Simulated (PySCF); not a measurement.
**From one method to the next for RaF⁺**

Starting from one script, swap the method and compare what comes out for RaF⁺.

The runs use PySCF 2.14.0; each script names its method and basis.

8 further runs of the same task are left out: 1 for a known fault of the program, 7 that didn't finish.

**1. The system as given**

RaF⁺: 2 atoms, charge 1, spin multiplicity 1.

Bond lengths: Ra1–F2 2.765 Å.

**2. The run that the others are compared with**

input.py

```python
from pyscf import gto, dft

mol = gto.M(
    atom='Ra 0 0 0; F 0 0 2.765',
    basis='crenbl',
    ecp={'Ra': 'crenbl', 'F': 'crenbl'},
    charge=1,
    spin=0,
    verbose=3,
)
mf = dft.RKS(mol, xc='mn15l')
mf.kernel()
g = mf.nuc_grad_method()
g.grid_response = True
g.kernel()
mf.dip_moment()
print('orbital energies (hartree):', mf.mo_energy[..., max(0, mol.nelec[1]-3):mol.nelec[0]+3].round(4))
```

Started as:

```bash
OMP_NUM_THREADS=1 python input.py
```

What it wrote:

```text
converged SCF energy = -47.8834373206888
--------------- RKS gradients ---------------
         x                y                z
0 Ra    -0.0000000000     0.0000000000    -0.0606121903
1 F     0.0000000000    -0.0000000000     0.0606121903
----------------------------------------------

WARN: System has nonzero charge 1; the dipole moment is origin-dependent.
Location of origin: [0. 0. 0.]

Dipole moment(X, Y, Z, Debye): -0.00000, -0.00000, -8.82284
orbital energies (hartree): [-0.3704 -0.3565 -0.3565 -0.2494 -0.2035 -0.2035]
```

Wall time 6.1 s (1 thread of Arm Neoverse N1, shared host); peak memory 0.31 GiB.

It gives: E(SCF) = -47.883437 Eh, gradient on the second atom 0.0606 Eh/bohr.

The bond length is a typed value, not an optimised one. The dipole of an ion depends on the origin.

**3. ROKS**

Edit 1 changes SCF type: RKS → ROKS.

input.py: that of step 2 with these lines changed.

```diff
@@ -10,3 +10,3 @@
 )
-mf = dft.RKS(mol, xc='mn15l')
+mf = dft.ROKS(mol, xc='mn15l')
 mf.kernel()
```

Started as:

```bash
OMP_NUM_THREADS=1 python input.py
```

What it wrote:

```text
converged SCF energy = -47.8834373206888
--------------- ROKS gradients ---------------
         x                y                z
0 Ra     0.0000000000    -0.0000000000    -0.0606125589
1 F    -0.0000000000     0.0000000000     0.0606125589
----------------------------------------------

WARN: System has nonzero charge 1; the dipole moment is origin-dependent.
Location of origin: [0. 0. 0.]

Dipole moment(X, Y, Z, Debye): -0.00000,  0.00000, -8.82284
orbital energies (hartree): [-0.3704 -0.3565 -0.3565 -0.2494 -0.2035 -0.2035]
```

It took 11 s on 1 thread of Arm Neoverse N1, shared host; peak memory 0.32 GiB.

Outcome: E(SCF) = -47.883437 Eh (no change), gradient on the second atom 0.0606 Eh/bohr.

**4. Tpss**

Edit 2 changes functional: mn15l → tpss.

input.py: that of step 2 with these lines changed.

```diff
@@ -10,3 +10,3 @@
 )
-mf = dft.RKS(mol, xc='mn15l')
+mf = dft.RKS(mol, xc='tpss')
 mf.kernel()
```

Started as:

```bash
OMP_NUM_THREADS=1 python input.py
```

What it wrote:

```text
converged SCF energy = -48.1353054943017
--------------- RKS gradients ---------------
         x                y                z
0 Ra     0.0000000000     0.0000000000    -0.0612128190
1 F    -0.0000000000    -0.0000000000     0.0612128190
----------------------------------------------

WARN: System has nonzero charge 1; the dipole moment is origin-dependent.
Location of origin: [0. 0. 0.]

Dipole moment(X, Y, Z, Debye): -0.00000,  0.00000, -8.30957
orbital energies (hartree): [-0.3658 -0.3493 -0.3493 -0.2612 -0.2175 -0.2175]
```

It took 6.3 s on 1 thread of Arm Neoverse N1, shared host.

This run: E(SCF) = -48.135305 Eh, gradient on the second atom 0.0612 Eh/bohr.

**5. Frequency run (RHF)**

Edit 3 changes step after the SCF: gradient → frequency; SCF type: RKS → RHF; functional: mn15l → none (Hartree–Fock).

input.py

```python
from pyscf import gto, scf
from pyscf.hessian import thermo

mol = gto.M(
    atom='Ra 0 0 0; F 0 0 2.765',
    basis='crenbl',
    ecp={'Ra': 'crenbl', 'F': 'crenbl'},
    charge=1,
    spin=0,
    verbose=3,
)
mf = scf.RHF(mol)
mf.kernel()
hess = mf.Hessian().kernel()
print('wavenumber (cm^-1) =', thermo.harmonic_analysis(mol, hess)['freq_wavenumber'].round(1))
mf.dip_moment()
print('orbital energies (hartree):', mf.mo_energy[..., max(0, mol.nelec[1]-3):mol.nelec[0]+3].round(4))
```

Started as:

```bash
OMP_NUM_THREADS=1 python input.py
```

What it wrote:

```text
converged SCF energy = -47.505873110795
wavenumber (cm^-1) = [136.3]

WARN: System has nonzero charge 1; the dipole moment is origin-dependent.
Location of origin: [0. 0. 0.]

Dipole moment(X, Y, Z, Debye): -0.00000, -0.00000, -10.33131
orbital energies (hartree): [-0.5681 -0.5681 -0.5673 -0.1814 -0.1218 -0.1218]
```

It took 6.6 s on 1 thread of Arm Neoverse N1, shared host.

Outcome: E(SCF) = -47.505873 Eh, wavenumbers 136 cm⁻¹.

The bond length is a typed value, not an optimised one, so the wavenumber is not that of the minimum.

**6. MP2 (RHF)**

Edit 4 changes step after the SCF: gradient → mp2; SCF type: RKS → RHF; functional: mn15l → none (Hartree–Fock).

input.py: that of step 2 with these lines changed.

```diff
@@ -1,2 +1,2 @@
-from pyscf import gto, dft
+from pyscf import gto, scf, mp
 
@@ -10,7 +10,5 @@
 )
-mf = dft.RKS(mol, xc='mn15l')
+mf = scf.RHF(mol)
 mf.kernel()
-g = mf.nuc_grad_method()
-g.grid_response = True
-g.kernel()
+mp.MP2(mf).kernel()
 mf.dip_moment()
```

Started as:

```bash
OMP_NUM_THREADS=1 python input.py
```

What it wrote:

```text
converged SCF energy = -47.505873110795
E(RMP2) = -47.7804153326384  E_corr = -0.274542221843318
E(SCS-RMP2) = -47.7709842019344  E_corr = -0.265111091139386

WARN: System has nonzero charge 1; the dipole moment is origin-dependent.
Location of origin: [0. 0. 0.]

Dipole moment(X, Y, Z, Debye): -0.00000, -0.00000, -10.33131
orbital energies (hartree): [-0.5681 -0.5681 -0.5673 -0.1814 -0.1218 -0.1218]
```

It took 1.3 s on 1 thread of Arm Neoverse N1, shared host.

Outcome: E(SCF) = -47.505873 Eh, E(MP2) − E(SCF) = -0.27454 Eh.

**7. Polarisability**

Edit 5 changes step after the SCF: gradient → polarizability.

input.py: that of step 2 with these lines changed.

```diff
@@ -1,2 +1,3 @@
 from pyscf import gto, dft
+from pyscf.prop.polarizability import rhf as pol
 
@@ -12,5 +13,4 @@
 mf.kernel()
-g = mf.nuc_grad_method()
-g.grid_response = True
-g.kernel()
+print('polarizability (a.u.)')
+print(pol.Polarizability(mf).polarizability().round(4))
 mf.dip_moment()
```

Started as:

```bash
OMP_NUM_THREADS=1 python input.py
```

What it wrote:

```text
converged SCF energy = -47.8834373206888
polarizability (a.u.)
[[20.521  -0.     -0.    ]
 [-0.     20.521   0.    ]
 [-0.      0.     47.0216]]

WARN: System has nonzero charge 1; the dipole moment is origin-dependent.
Location of origin: [0. 0. 0.]

Dipole moment(X, Y, Z, Debye): -0.00000, -0.00000, -8.82284
orbital energies (hartree): [-0.3704 -0.3565 -0.3565 -0.2494 -0.2035 -0.2035]
```

It took 13 s on 1 thread of Arm Neoverse N1, shared host.

This run: E(SCF) = -47.883437 Eh (no change), α(xx, yy, zz) = 20.5, 20.5, 47.0 bohr³.

**8. Side by side**

```
                run  E(SCF) (hartree)  from base (eV)              after the SCF
               base        -47.883437               0                        n/a
               ROKS        -47.883437          0.0000                        n/a
               tpss        -48.135305  not comparable                        n/a
frequency run (RHF)        -47.505873  not comparable      highest mode 136 cm⁻¹
          MP2 (RHF)        -47.505873  not comparable  MP2 correlation -7.471 eV
     polarisability        -47.883437          0.0000          mean α 29.4 bohr³
```

Wall time on 1 thread of Arm Neoverse N1, shared host, start-up included: base 6.1 s; ROKS 11 s; tpss 6.3 s; frequency run (RHF) 6.6 s; MP2 (RHF) 1.3 s; polarisability 13 s.

What this shows: The SCF energy stays the same, to the digits that matter, with ROKS. Total energies of different functionals can't be compared with each other; differences within one functional can.
